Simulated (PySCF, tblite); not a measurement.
# C₂H₆Mn (sextet): changes of charge, part 2 of 4

tblite 0.8.0 and PySCF 2.14.0. Atoms count from 0. The steps go on from the part before.

## Step 10: Single point (C₂H₆Mn (sextet)): PBE0-D3(BJ)/ma-def2-SVP

Geometry: BP86-D3(BJ)/ma-def2-SVP, that of another charge or spin state.

The job: settings as JSON, then the geometry in Å.

```
{"job": {"kind": "sp", "xc": "PBE0", "basis": "ma-def2-SVP", "d3": "d3bj", "grid": 2}, "charge": 0, "multiplicity": 6}
Mn    -0.034703    -0.018213    -0.012743
C     -0.021397    -0.129903     2.068447
H      0.375757     0.806211     2.536354
H      0.616131    -0.970514     2.442248
H     -1.045791    -0.290115     2.490146
C      0.029898     0.133553    -2.091794
H     -0.724338    -0.526663    -2.589635
H      1.030593    -0.156279    -2.500183
H     -0.170822     1.176763    -2.443719
```

Standard output:

```text
coarse grid: 32648 points
cycle   1  E = -1220.4988997490  dE =  8.267e+00  |g| = 2.660e+00  |ddm| = 1.648e+02
cycle   2  E = -1191.0180622445  dE =  2.948e+01  |g| = 5.068e+00  |ddm| = 1.620e+02
cycle   3  E = -1219.1907553512  dE = -2.817e+01  |g| = 4.069e+00  |ddm| = 2.227e+01
cycle   4  E = -1220.7922004959  dE = -1.601e+00  |g| = 3.944e+00  |ddm| = 7.340e-01
cycle   5  E = -1219.9756744037  dE =  8.165e-01  |g| = 4.031e+00  |ddm| = 4.884e-01
cycle   6  E = -1219.9521885776  dE =  2.349e-02  |g| = 4.032e+00  |ddm| = 1.123e-01
cycle   7  E = -1219.9229891585  dE =  2.920e-02  |g| = 4.032e+00  |ddm| = 4.418e-01
cycle   8  E = -1219.9201831758  dE =  2.806e-03  |g| = 4.032e+00  |ddm| = 9.864e-02
cycle   9  E = -1219.9297006231  dE = -9.517e-03  |g| = 4.031e+00  |ddm| = 6.438e-01
cycle  10  E = -1138.5300808848  dE =  8.140e+01  |g| = 5.352e+00  |ddm| = 2.360e+02
cycle  11  E = -1212.5280453704  dE = -7.400e+01  |g| = 4.722e+00  |ddm| = 2.356e+02
...
cycle  46  E = -1230.1784617212  dE = -1.769e-01  |g| = 4.212e-01  |ddm| = 1.478e+00
cycle  47  E = -1230.2506891378  dE = -7.223e-02  |g| = 2.335e-01  |ddm| = 4.725e-01
cycle  48  E = -1230.2822189313  dE = -3.153e-02  |g| = 5.635e-02  |ddm| = 5.241e-01
cycle  49  E = -1230.2842374776  dE = -2.019e-03  |g| = 1.566e-02  |ddm| = 1.382e-01
cycle  50  E = -1230.2843455355  dE = -1.081e-04  |g| = 7.773e-03  |ddm| = 2.510e-02
cycle  51  E = -1230.2843802590  dE = -3.472e-05  |g| = 1.908e-03  |ddm| = 1.511e-02
cycle  52  E = -1230.2843852152  dE = -4.956e-06  |g| = 6.356e-04  |ddm| = 5.174e-03
cycle  53  E = -1230.2843856983  dE = -4.831e-07  |g| = 1.555e-04  |ddm| = 1.747e-03
cycle  54  E = -1230.2843857194  dE = -2.113e-08  |g| = 5.073e-05  |ddm| = 3.582e-04
cycle  55  E = -1230.2843857221  dE = -2.737e-09  |g| = 1.559e-05  |ddm| = 1.346e-04
converged SCF energy = -1230.2843857221
```

It took 66 s on 1 thread of Arm Neoverse V2, shared host.

## Step 11: Single point (C₂H₆Mn− (quintet)): PBE0-D3(BJ)/ma-def2-SVP

Geometry: BP86-D3(BJ)/ma-def2-SVP.

The job, as its differences from that of step 10:

```diff
@@ -1,2 +1,2 @@
-{"job": {"kind": "sp", "xc": "PBE0", "basis": "ma-def2-SVP", "d3": "d3bj", "grid": 2}, "charge": 0, "multiplicity": 6}
+{"job": {"kind": "sp", "xc": "PBE0", "basis": "ma-def2-SVP", "d3": "d3bj", "grid": 2}, "charge": -1, "multiplicity": 5}
 Mn    -0.034703    -0.018213    -0.012743
```

Standard output:

```text
coarse grid: 32648 points
cycle   1  E = -1220.6769193353  dE =  8.089e+00  |g| = 2.669e+00  |ddm| = 1.648e+02
cycle   2  E = -1189.0880286879  dE =  3.159e+01  |g| = 5.178e+00  |ddm| = 1.619e+02
cycle   3  E = -1219.1806851255  dE = -3.009e+01  |g| = 4.078e+00  |ddm| = 2.262e+01
cycle   4  E = -1220.9127228289  dE = -1.732e+00  |g| = 3.964e+00  |ddm| = 9.321e-01
cycle   5  E = -1219.9494465555  dE =  9.633e-01  |g| = 4.061e+00  |ddm| = 1.035e+00
cycle   6  E = -1219.9718610369  dE = -2.241e-02  |g| = 4.052e+00  |ddm| = 4.563e-01
cycle   7  E = -1219.9884966405  dE = -1.664e-02  |g| = 4.054e+00  |ddm| = 1.219e-01
cycle   8  E = -1220.0029777964  dE = -1.448e-02  |g| = 4.051e+00  |ddm| = 6.715e-02
cycle   9  E = -1220.0740966138  dE = -7.112e-02  |g| = 4.049e+00  |ddm| = 2.144e-01
cycle  10  E = -1139.7782053359  dE =  8.030e+01  |g| = 4.697e+00  |ddm| = 3.742e+02
cycle  11  E = -1203.7977318495  dE = -6.402e+01  |g| = 4.942e+00  |ddm| = 3.714e+02
...
cycle  44  E = -1230.2945294233  dE = -2.529e-02  |g| = 7.206e-02  |ddm| = 3.632e+00
cycle  45  E = -1230.2978374280  dE = -3.308e-03  |g| = 3.821e-02  |ddm| = 1.003e+00
cycle  46  E = -1230.2989932802  dE = -1.156e-03  |g| = 1.637e-02  |ddm| = 2.589e-01
cycle  47  E = -1230.2994857324  dE = -4.925e-04  |g| = 5.030e-03  |ddm| = 3.588e-01
cycle  48  E = -1230.2995723969  dE = -8.666e-05  |g| = 2.332e-03  |ddm| = 1.897e-01
cycle  49  E = -1230.2995828469  dE = -1.045e-05  |g| = 3.649e-04  |ddm| = 5.282e-02
cycle  50  E = -1230.2995834390  dE = -5.921e-07  |g| = 2.184e-04  |ddm| = 1.226e-02
cycle  51  E = -1230.2995835479  dE = -1.089e-07  |g| = 7.503e-05  |ddm| = 4.286e-03
cycle  52  E = -1230.2995835662  dE = -1.825e-08  |g| = 1.767e-05  |ddm| = 2.955e-03
cycle  53  E = -1230.2995835678  dE = -1.617e-09  |g| = 9.535e-06  |ddm| = 3.726e-04
converged SCF energy = -1230.2995835678
```

It took 83 s on 1 thread of Arm Neoverse V2, shared host.

## Step 12: Single point (C2H6Mn (sextet)): PBE0-D3(BJ)/ma-def2-SVP in acetonitrile

Geometry: BP86-D3(BJ)/ma-def2-SVP.

The job: settings as JSON, then the geometry in Å.

```
{"job": {"kind": "sp", "xc": "PBE0", "basis": "ma-def2-SVP", "d3": "d3bj", "grid": 2, "solvent": "acetonitrile"}, "charge": 0, "multiplicity": 6}
Mn    -0.461842    -0.237655    -0.018940
C     -0.017219    -0.123851     1.984370
H      0.134728     0.936416     2.295375
H      0.934090    -0.660163     2.212222
H     -0.795608    -0.552004     2.657341
C     -0.021898     0.104078    -1.996725
H     -0.801704    -0.246519    -2.711710
H      0.929822    -0.401305    -2.285596
H      0.127723     1.192949    -2.186933
```

Standard output:

```text
final grid: 67904 points
cycle   1  E = -1230.2881532640  dE = -6.927e-04  |g| = 1.263e-02  |ddm| = 2.071e-01
cycle   2  E = -1230.2881468568  dE =  6.407e-06  |g| = 1.569e-02  |ddm| = 7.638e-02
cycle   3  E = -1230.2882647295  dE = -1.179e-04  |g| = 1.511e-03  |ddm| = 3.377e-02
cycle   4  E = -1230.2882667086  dE = -1.979e-06  |g| = 4.521e-04  |ddm| = 5.500e-03
cycle   5  E = -1230.2882670292  dE = -3.206e-07  |g| = 2.359e-04  |ddm| = 2.567e-03
cycle   6  E = -1230.2882670670  dE = -3.781e-08  |g| = 4.471e-05  |ddm| = 4.707e-04
cycle   7  E = -1230.2882670695  dE = -2.444e-09  |g| = 1.154e-05  |ddm| = 1.760e-04
converged SCF energy = -1230.2882670695
```

Run time: 3.5 s. Hardware: 1 thread of Arm Neoverse V2, shared host.

## Step 13: Single point (C2H6Mn− (quintet)): PBE0-D3(BJ)/ma-def2-SVP in acetonitrile

Geometry: BP86-D3(BJ)/ma-def2-SVP.

The job: settings as JSON, then the geometry in Å.

```
{"job": {"kind": "sp", "xc": "PBE0", "basis": "ma-def2-SVP", "d3": "d3bj", "grid": 2, "solvent": "acetonitrile"}, "charge": -1, "multiplicity": 5}
Mn    -0.034703    -0.018213    -0.012743
C     -0.021397    -0.129903     2.068447
H      0.375757     0.806211     2.536354
H      0.616131    -0.970514     2.442248
H     -1.045791    -0.290115     2.490146
C      0.029898     0.133553    -2.091794
H     -0.724338    -0.526663    -2.589635
H      1.030593    -0.156279    -2.500183
H     -0.170822     1.176763    -2.443719
```

Standard output:

```text
final grid: 67904 points
cycle   1  E = -1230.3653775669  dE = -6.700e-03  |g| = 6.249e-02  |ddm| = 9.754e-01
cycle   2  E = -1230.3605506266  dE =  4.827e-03  |g| = 1.227e-01  |ddm| = 4.745e-01
cycle   3  E = -1230.3682113172  dE = -7.661e-03  |g| = 1.061e-02  |ddm| = 2.652e-01
cycle   4  E = -1230.3683164574  dE = -1.051e-04  |g| = 5.224e-03  |ddm| = 4.587e-02
cycle   5  E = -1230.3683807999  dE = -6.434e-05  |g| = 3.028e-03  |ddm| = 5.562e-02
cycle   6  E = -1230.3683965046  dE = -1.570e-05  |g| = 5.981e-04  |ddm| = 2.568e-02
cycle   7  E = -1230.3683978955  dE = -1.391e-06  |g| = 1.568e-04  |ddm| = 8.418e-03
cycle   8  E = -1230.3683979466  dE = -5.115e-08  |g| = 2.827e-05  |ddm| = 1.527e-03
cycle   9  E = -1230.3683979522  dE = -5.606e-09  |g| = 2.026e-05  |ddm| = 3.837e-04
converged SCF energy = -1230.3683979522
```

Wall time 4.2 s (1 thread of Arm Neoverse V2, shared host).

## Step 14: Single point (C₂H₆Mn−): PBE0-D3(BJ)/ma-def2-SVP

Geometry: BP86-D3(BJ)/ma-def2-SVP, that of another charge or spin state.

The job: settings as JSON, then the geometry in Å.

```
{"job": {"kind": "sp", "xc": "PBE0", "basis": "ma-def2-SVP", "d3": "d3bj", "grid": 2}, "charge": -1, "multiplicity": 7}
Mn    -0.461842    -0.237655    -0.018940
C     -0.017219    -0.123851     1.984370
H      0.134728     0.936416     2.295375
H      0.934090    -0.660163     2.212222
H     -0.795608    -0.552004     2.657341
C     -0.021898     0.104078    -1.996725
H     -0.801704    -0.246519    -2.711710
H      0.929822    -0.401305    -2.285596
H      0.127723     1.192949    -2.186933
```

Standard output:

```text
coarse grid: 32648 points
cycle   1  E = -1220.5546728382  dE =  8.237e+00  |g| = 2.677e+00  |ddm| = 4.226e+01
cycle   2  E = -1188.3316873737  dE =  3.222e+01  |g| = 5.248e+00  |ddm| = 4.397e+01
cycle   3  E = -1218.1302149384  dE = -2.980e+01  |g| = 4.153e+00  |ddm| = 2.036e+01
cycle   4  E = -1220.4366905339  dE = -2.306e+00  |g| = 3.987e+00  |ddm| = 3.473e+00
cycle   5  E = -1219.6601304907  dE =  7.766e-01  |g| = 4.072e+00  |ddm| = 6.021e-01
cycle   6  E = -1219.7384068176  dE = -7.828e-02  |g| = 4.069e+00  |ddm| = 3.462e-01
cycle   7  E = -1219.4211305217  dE =  3.173e-01  |g| = 4.089e+00  |ddm| = 6.899e-01
cycle   8  E = -1219.4487764753  dE = -2.765e-02  |g| = 4.086e+00  |ddm| = 1.152e-01
cycle   9  E = -1219.4495738473  dE = -7.974e-04  |g| = 4.086e+00  |ddm| = 1.868e-02
cycle  10  E = -1139.5229147691  dE =  7.993e+01  |g| = 5.601e+00  |ddm| = 2.048e+02
cycle  11  E = -1214.7365133006  dE = -7.521e+01  |g| = 4.435e+00  |ddm| = 2.043e+02
...
cycle  49  E = -1230.2569658352  dE = -2.589e-02  |g| = 1.996e-01  |ddm| = 1.524e+00
cycle  50  E = -1230.2767375666  dE = -1.977e-02  |g| = 8.436e-02  |ddm| = 1.568e+00
cycle  51  E = -1230.2809763274  dE = -4.239e-03  |g| = 1.786e-02  |ddm| = 1.057e+00
cycle  52  E = -1230.2811767181  dE = -2.004e-04  |g| = 7.662e-03  |ddm| = 2.291e-01
cycle  53  E = -1230.2812313365  dE = -5.462e-05  |g| = 2.588e-03  |ddm| = 1.424e-01
cycle  54  E = -1230.2812452775  dE = -1.394e-05  |g| = 1.191e-03  |ddm| = 1.028e-01
cycle  55  E = -1230.2812497346  dE = -4.457e-06  |g| = 3.907e-04  |ddm| = 7.638e-02
cycle  56  E = -1230.2812511271  dE = -1.393e-06  |g| = 1.444e-04  |ddm| = 6.085e-02
cycle  57  E = -1230.2812513453  dE = -2.182e-07  |g| = 3.804e-05  |ddm| = 3.038e-02
cycle  58  E = -1230.2812513532  dE = -7.911e-09  |g| = 1.147e-05  |ddm| = 6.315e-03
converged SCF energy = -1230.2812513532
```

Run time: 68 s. Hardware: 1 thread of Arm Neoverse V2, shared host.

## Step 15: Relaxing the molecule with GFN2-xTB

This step treats C₂H₆Mn−.

The job: settings as JSON, then the geometry in Å.

```
{"job": {"kind": "relax", "xc": "GFN2-xTB", "basis": "xTB"}, "charge": -1, "multiplicity": 7}
Mn    -0.445600    -0.243800    -0.024200
C     -0.027900    -0.115200     1.961400
H      0.152200     0.928800     2.298600
H      0.931600    -0.645500     2.191600
H     -0.798800    -0.555800     2.668700
C     -0.032900     0.102400    -2.005500
H     -0.801300    -0.240700    -2.722700
H      0.941300    -0.392300    -2.280600
H      0.136700     1.186100    -2.188200
```

Standard output:

```text
step      E/eV     max force
  0    -270.40563    1.364
  1    -270.47059    1.309
  2    -270.62877    1.340
  3    -270.72533    1.363
  4    -270.93138    0.754
  5    -271.12325    0.820
  6    -271.07910    1.155
  7    -271.19499    0.630
  8    -271.23562    0.452
  9    -271.27448    0.321
 10    -271.28422    0.293
 11    -271.26693    0.673
 12    -271.29237    0.243
 13    -271.29613    0.168
 14    -271.29833    0.188
 15    -271.30074    0.106
 16    -271.30374    0.086
 17    -271.30832    0.127
 18    -271.31064    0.162
 19    -271.31334    0.187
 20    -271.31714    0.214
 21    -271.32640    0.360
 22    -271.33015    0.298
 23    -271.34067    0.191
 24    -271.34532    0.144
 25    -271.34664    0.104
 26    -271.34828    0.099
 27    -271.34935    0.097
 28    -271.35082    0.079
 29    -271.35176    0.067
 30    -271.35227    0.048
 31    -271.35247    0.027
 32    -271.35257    0.016
 33    -271.35261    0.010
```

Relaxation path: (not every step is listed) (the energy doesn't fall at every step)

| step | energy from step 0 (eV) | largest force (eV/Å) |
| --- | --- | --- |
| 0 | 0.0000 | 1.3637 |
| 1 | -0.0650 | 1.3092 |
| 2 | -0.2231 | 1.3396 |
| 3 | -0.3197 | 1.3630 |
| 4 | -0.5258 | 0.7536 |
| 5 | -0.7176 | 0.8204 |
| 6 | -0.6735 | 1.1554 |
| 7 | -0.7894 | 0.6295 |
| 8 | -0.8300 | 0.4516 |
| 10 | -0.8786 | 0.2931 |
| 12 | -0.8867 | 0.2428 |
| 14 | -0.8927 | 0.1884 |
| 16 | -0.8981 | 0.0856 |
| 18 | -0.9050 | 0.1622 |
| 20 | -0.9115 | 0.2142 |
| 22 | -0.9245 | 0.2984 |
| 24 | -0.9397 | 0.1440 |
| 26 | -0.9427 | 0.0993 |
| 28 | -0.9452 | 0.0790 |
| 29 | -0.9461 | 0.0675 |
| 30 | -0.9466 | 0.0477 |
| 31 | -0.9468 | 0.0272 |
| 32 | -0.9469 | 0.0163 |
| 33 | -0.9470 | 0.0099 |

Close pairs (by a distance rule), those that changed most:

| bond | before (Å) | after (Å) | change (Å) |
| --- | --- | --- | --- |
| Mn0–C1 | 2.033 | 2.350 | +0.317 |
| Mn0–C5 | 2.053 | 2.351 | +0.298 |
| C5–H7 | 1.127 | 1.101 | -0.026 |
| C1–H3 | 1.120 | 1.101 | -0.019 |
| C5–H6 | 1.106 | 1.123 | +0.017 |
| C1–H4 | 1.135 | 1.123 | -0.012 |
| C5–H8 | 1.112 | 1.101 | -0.011 |
| C1–H2 | 1.112 | 1.101 | -0.011 |

The final coordinates are the input of the step that follows.

## Step 16: Vibrational analysis with GFN2-xTB

The job: settings as JSON, then the geometry in Å.

```
{"job": {"kind": "ir", "xc": "GFN2-xTB", "basis": "xTB"}, "charge": -1, "multiplicity": 7}
Mn    -1.116271    -0.577999    -0.042911
C      0.078362    -0.072796     1.917063
H      0.224352     0.945163     2.309188
H      1.004161    -0.580025     2.228958
H     -0.713009    -0.512673     2.581838
C      0.074163     0.149661    -1.935699
H     -0.716379    -0.213697    -2.645888
H      1.000661    -0.318764    -2.301197
H      0.219175     1.205063    -2.212309
```

Standard output:

```text
mode    cm-1     km/mol
  1     -35.4      0.05
  2     199.8      0.76
  3     242.9    242.78
  4     253.4    162.29
  5     258.3     53.12
  6     510.9      0.01
  7     559.1     45.57
  8     653.2      0.01
  9     687.8    294.80
 10    1278.5     51.28
 11    1290.4     14.13
 12    1478.6      2.24
 13    1480.2     77.24
 14    1565.4      3.84
 15    1566.3      0.38
 16    2655.2     23.16
 17    2678.7    193.97
 18    2824.9      2.97
 19    2829.9    898.63
 20    2893.7     44.56
 21    2895.7     79.76
ZPE 172.491  H(298)-E 191.788  G(298)-E 91.852 kJ/mol  S 335.19 J/(mol K)
```

The strongest bands and the atoms that carry them (share of the mass-weighted mode):

| cm⁻¹ | km/mol | atoms |
| --- | --- | --- |
| 243 | 242.8 | H4 22 %, H6 20 %, Mn0 18 %, C1 17 % |
| 253 | 162.3 | H6 21 %, H4 19 %, H3 11 %, C5 11 % |
| 258 | 53.1 | C1 32 %, C5 31 %, H4 13 %, H6 13 % |
| 688 | 294.8 | H3 22 %, H7 22 %, H2 22 %, H8 21 % |
| 1480 | 77.2 | H6 34 %, H4 17 %, H7 14 %, H8 14 % |
| 2679 | 194.0 | H6 49 %, H4 44 % |
| 2830 | 898.6 | H7 26 %, H8 25 %, H3 21 %, H2 19 % |
| 2896 | 79.8 | H8 29 %, H7 29 %, H2 19 %, H3 18 % |

## Step 17: Geometry optimisation at BP86-D3(BJ)/ma-def2-SVP

This step treats C2H6Mn−.

The job, as its differences from that of step 16:

```diff
@@ -1,2 +1,2 @@
-{"job": {"kind": "ir", "xc": "GFN2-xTB", "basis": "xTB"}, "charge": -1, "multiplicity": 7}
+{"job": {"xc": "BP86", "basis": "ma-def2-SVP", "d3": "d3bj", "grid": 1, "kind": "geom"}, "charge": -1, "multiplicity": 7}
 Mn    -1.116271    -0.577999    -0.042911
```

Standard output:

```text
step   0  E = -1230.73800950  max force = 0.031038
step   1  E = -1230.75303584  max force = 0.020662
step   2  E = -1230.76017234  max force = 0.008389
step   3  E = -1230.76232487  max force = 0.004361
step   4  E = -1230.76296625  max force = 0.001323
step   5  E = -1230.76307607  max force = 0.001185
step   6  E = -1230.76311084  max force = 0.000722
step   7  E = -1230.76315533  max force = 0.000468
step   8  E = -1230.76317072  max force = 0.000530
step   9  E = -1230.76317768  max force = 0.000363
optimisation converged
```

Run time: 97 s. Hardware: 1 thread of Arm Neoverse V2, shared host.

Relaxation path:

| step | energy from step 0 (eV) | largest force component (eV/Å) |
| --- | --- | --- |
| 0 | 0.0000 | 1.5960 |
| 1 | -0.4089 | 1.0625 |
| 2 | -0.6031 | 0.4314 |
| 3 | -0.6617 | 0.2243 |
| 4 | -0.6791 | 0.0680 |
| 5 | -0.6821 | 0.0609 |
| 6 | -0.6830 | 0.0371 |
| 7 | -0.6843 | 0.0241 |
| 8 | -0.6847 | 0.0273 |
| 9 | -0.6849 | 0.0187 |

Distances of close pairs at the start and the end, largest changes first:

| bond | before (Å) | after (Å) | change (Å) |
| --- | --- | --- | --- |
| Mn0–C5 | 2.351 | 2.116 | -0.235 |
| Mn0–C1 | 2.350 | 2.116 | -0.234 |
| C1–H2 | 1.101 | 1.120 | +0.019 |
| C5–H8 | 1.101 | 1.120 | +0.019 |
| C5–H7 | 1.101 | 1.120 | +0.019 |
| C1–H3 | 1.101 | 1.120 | +0.019 |
| C1–H4 | 1.123 | 1.115 | -0.008 |
| C5–H6 | 1.123 | 1.115 | -0.008 |

The end geometry stands in the next job.

| at the end point | value |
| --- | --- |
| point group (found at 0.08 Å tolerance) | C2v |
| rotational constants (GHz, main isotopes) | 14.210, 4.860, 3.798 |
| ⟨S²⟩ | 12.016 |

## Step 18: Single point (C2H6Mn (sextet)): PBE0-D3(BJ)/ma-def2-SVP

Geometry: BP86-D3(BJ)/ma-def2-SVP, that of another charge or spin state.

The job: settings as JSON, then the geometry in Å.

```
{"job": {"kind": "sp", "xc": "PBE0", "basis": "ma-def2-SVP", "d3": "d3bj", "grid": 2}, "charge": 0, "multiplicity": 6}
Mn    -1.085891    -0.572346    -0.051683
C     -0.040178    -0.129748     1.734053
H      0.148093     0.972918     1.787511
H      0.965561    -0.621373     1.707479
H     -0.529823    -0.428866     2.689900
C     -0.028078     0.092635    -1.759893
H     -0.510563    -0.085320    -2.748907
H      0.977842    -0.398547    -1.786526
H      0.158685     1.193316    -1.672947
```

Standard output:

```text
coarse grid: 32648 points
cycle   1  E = -1220.2925298777  dE =  8.464e+00  |g| = 2.657e+00  |ddm| = 3.863e+01
cycle   2  E = -1189.0550449241  dE =  3.124e+01  |g| = 5.295e+00  |ddm| = 4.012e+01
cycle   3  E = -1217.9699184470  dE = -2.891e+01  |g| = 4.157e+00  |ddm| = 1.383e+01
cycle   4  E = -1219.9728033684  dE = -2.003e+00  |g| = 4.034e+00  |ddm| = 7.562e-01
cycle   5  E = -1219.5264143229  dE =  4.464e-01  |g| = 4.075e+00  |ddm| = 4.223e-01
cycle   6  E = -1219.4784967496  dE =  4.792e-02  |g| = 4.080e+00  |ddm| = 1.373e-01
cycle   7  E = -1219.5341961544  dE = -5.570e-02  |g| = 4.074e+00  |ddm| = 1.447e-01
cycle   8  E = -1219.5334742537  dE =  7.219e-04  |g| = 4.074e+00  |ddm| = 4.670e-02
cycle   9  E = -1219.5376772665  dE = -4.203e-03  |g| = 4.074e+00  |ddm| = 6.884e-02
cycle  10  E = -1137.1654676129  dE =  8.237e+01  |g| = 5.153e+00  |ddm| = 3.199e+01
cycle  11  E = -1207.7225007428  dE = -7.056e+01  |g| = 4.829e+00  |ddm| = 3.173e+01
cycle  12  E = -1206.8926205989  dE =  8.299e-01  |g| = 4.832e+00  |ddm| = 6.180e-01
cycle  13  E = -1208.3253222033  dE = -1.433e+00  |g| = 4.988e+00  |ddm| = 2.096e+00
cycle  14  E = -1212.1663085696  dE = -3.841e+00  |g| = 4.810e+00  |ddm| = 2.831e+00
cycle  15  E = -1220.0393348977  dE = -7.873e+00  |g| = 4.033e+00  |ddm| = 5.047e+00
cycle  16  E = -1219.0976537071  dE =  9.417e-01  |g| = 4.168e+00  |ddm| = 7.685e-01
cycle  17  E = -1218.8527978703  dE =  2.449e-01  |g| = 4.209e+00  |ddm| = 5.154e-01
cycle  18  E = -1217.6104647281  dE =  1.242e+00  |g| = 4.344e+00  |ddm| = 1.363e+00
cycle  19  E = -1160.2435909910  dE =  5.737e+01  |g| = 6.239e+00  |ddm| = 2.324e+01
cycle  20  E = -1227.0880671819  dE = -6.684e+01  |g| = 2.450e+00  |ddm| = 2.340e+01
cycle  21  E = -1229.5948270271  dE = -2.507e+00  |g| = 8.728e-01  |ddm| = 2.101e+00
cycle  22  E = -1229.8036820204  dE = -2.089e-01  |g| = 9.318e-01  |ddm| = 2.066e+00
cycle  23  E = -1230.2082964076  dE = -4.046e-01  |g| = 3.115e-01  |ddm| = 1.125e+00
cycle  24  E = -1230.2458445970  dE = -3.755e-02  |g| = 1.875e-01  |ddm| = 3.055e-01
cycle  25  E = -1230.2611434275  dE = -1.530e-02  |g| = 9.527e-02  |ddm| = 3.380e-01
cycle  26  E = -1230.2663098871  dE = -5.166e-03  |g| = 1.256e-02  |ddm| = 1.805e-01
cycle  27  E = -1230.2664006265  dE = -9.074e-05  |g| = 2.327e-03  |ddm| = 1.854e-02
cycle  28  E = -1230.2664064999  dE = -5.873e-06  |g| = 8.157e-04  |ddm| = 5.560e-03
final grid: 67904 points
cycle  29  E = -1230.2664066535  dE = -1.082e-06  |g| = 4.321e-04  |ddm| = 2.619e-03
cycle  30  E = -1230.2664068708  dE = -2.173e-07  |g| = 3.335e-04  |ddm| = 1.210e-03
cycle  31  E = -1230.2664069378  dE = -6.696e-08  |g| = 1.171e-04  |ddm| = 5.382e-04
cycle  32  E = -1230.2664069624  dE = -2.461e-08  |g| = 8.447e-05  |ddm| = 4.047e-04
cycle  33  E = -1230.2664069694  dE = -7.053e-09  |g| = 2.621e-05  |ddm| = 2.212e-04
converged SCF energy = -1230.2664069694
```

Run time: 65 s. Hardware: 1 thread of Arm Neoverse V2, shared host.

(Continued in part 3 of 4.)
